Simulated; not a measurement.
# Nb2H2Pb: what a guessed cell relaxes into, part 2 of 4

Where does this trial cell of Nb2H2Pb go when cell and atoms are let free?

DFT PBE, scalar-relativistic, plane waves, PAW.

### 4 Coarse relaxation, continued

The end of the coarse run is made exact in the group found at a tolerance of 0.06 Å and reduced to its primitive cell.

Contents of input.yaml:

```yaml
crystal:
  lattice:
    - [3.4471340226, 0.0, 0.0]
    - [-1.7235670113, 2.9853056339, 0.0]
    - [0.0, 0.0, 7.1782193066]
  atoms:
    - { symbol: Nb, position: [0.6666666667, 0.3333333333, 0.6290447942] }
    - { symbol: Nb, position: [0.3333333333, 0.6666666667, 0.3709552058] }
    - { symbol: H, position: [0.3333333333, 0.6666666667, 0.6421951949] }
    - { symbol: H, position: [0.6666666667, 0.3333333333, 0.3578048051] }
    - { symbol: Pb, position: [0.0, 0.0, 0.0] }
basis:
  ecutwfc: 420
kpoints:
  mp_grid: { grid: [6, 6, 4] }
hamiltonian:
  xc: pbe
scf:
  occupations: { method: gaussian, width: 0.1 }
  lower_state_search: "off"
output:
  forces: true
  stress: true
  eigenvalues: true
relax:
  adjacent_minimum: "off"
  f_tol: 0.04
  max_steps: 70
  cell: { stress_tol: 0.4 }
```

The run is started by

```sh
> dft run input.yaml --threads 1 --pin off --max-ram 2560MiB --backend cpu --events-out ev --progress --plain --runs-dir out
```

Log (excerpt; [...] marks lines left out):

```text
[...]
relax step   5: F+E_penalty+E_count = -21042.49906584 eV  Δ(F+E_penalty+E_count) = +4.008e-4 eV  max|allowed force component| = 4.198e-3 eV/Å  Δτ_max = 0.0000 Å  P = -0.029 GPa  Ω = 73.033 Å³  stress off target by 3.60e-2 GPa  SCF on the basis re-selected at this cell (its energy is not [...]
SCF converged after 7 iterations
Free energy (F): -21042.499066 eV
[...]
E sigma→0 (E₀):  -21042.496010 eV
[...]
  atoms:
    - { symbol: Nb, position: [0.6666666666666665, 0.33333333333333326, 0.6328939403260933] }
    - { symbol: Nb, position: [0.33333333333333326, 0.6666666666666665, 0.3671060596739067] }
    - { symbol: H, position: [0.33333333333333326, 0.6666666666666665, 0.6416886613619468] }
    - { symbol: H, position: [0.6666666666666665, 0.33333333333333326, 0.358311338638053] }
    - { symbol: Pb, position: [-1.1453277574394995e-34, 4.0858651710908797e-35, 1.2083243781517087e-20] }
```

Wall time 30 s (1 thread of Intel Xeon at 2.50GHz (Skylake/Cascade Lake), shared host); peak memory 0.4 GiB.

### 5 Spin check on a coarse mesh

Contents of input.yaml:

```yaml
crystal:
  lattice:
    - [3.4556027828, 0.0, 0.0]
    - [-1.7278013914, 2.9926397953, 0.0]
    - [0.0, 0.0, 7.0621785863]
  atoms:
    - { symbol: Nb, position: [0.6666666667, 0.3333333333, 0.6328939403], spin: 1.0 }
    - { symbol: Nb, position: [0.3333333333, 0.6666666667, 0.3671060597], spin: 1.0 }
    - { symbol: H, position: [0.3333333333, 0.6666666667, 0.6416886614] }
    - { symbol: H, position: [0.6666666667, 0.3333333333, 0.3583113386] }
    - { symbol: Pb, position: [0.0, 0.0, 0.0] }
basis:
  ecutwfc: 420
kpoints:
  mp_grid: { grid: [6, 6, 4] }
hamiltonian:
  xc: pbe
scf:
  occupations: { method: gaussian, width: 0.1 }
  lower_state_search: "off"
output:
  forces: true
  stress: true
  eigenvalues: true
  populations: true
magnetization:
  spin_polarized: true
```

The run is started by

```sh
> dft run input.yaml --threads 1 --pin off --max-ram 2560MiB --backend cpu --events-out ev --progress --plain --runs-dir out
```

Log (excerpt; [...] marks lines left out):

```text
[...]
SCF converged after 14 iterations
Magnetization: -0.0000 μB (21.0000 up, 21.0000 down)
Absolute magnetization: 0.0000 μB (∫|ρ↑−ρ↓|, with the PAW one-centre terms)
Spin contamination: 0.0000 ħ² per cell (⟨S²⟩ above its minimum at these occupations)
[...]
        0.000000      -0.036040       0.000000
       -0.000000       0.000000      -0.015441
  P = ⅓ Tr σ = -0.0292 GPa (-0.292 kbar)
--- Band table (eV; the first three rows and the last of 48) ---
[... band rows left out ...]
[...]
--- Löwdin populations: 5 sites ---
  site symbol       q [e]    m [muB]
     0     Nb     12.7774    -0.0000
     1     Nb     12.7774    -0.0000
     2      H      1.0885    -0.0000
     3      H      1.0885    -0.0000
     4     Pb     14.1207     0.0000
  spilling = 0.003510 (of n_electrons = 42.000000)
```

It took 18 s on 1 thread of Intel Xeon at 2.50GHz (Skylake/Cascade Lake), shared host; peak memory 0.42 GiB.

Per atom:

| atom | Löwdin electrons |
| --- | --- |
| Nb1 | 12.78 |
| Nb2 | 12.78 |
| H3 | 1.09 |
| H4 | 1.09 |
| Pb5 | 14.12 |

The same cell is solved with trial moments on Nb. The largest site moment that stays is 0.00 μB and the cell's total 0.00 μB. The workflow keeps spin only above 0.25 μB on a site, so the next run goes without spin.

[end of part 2 of 4]
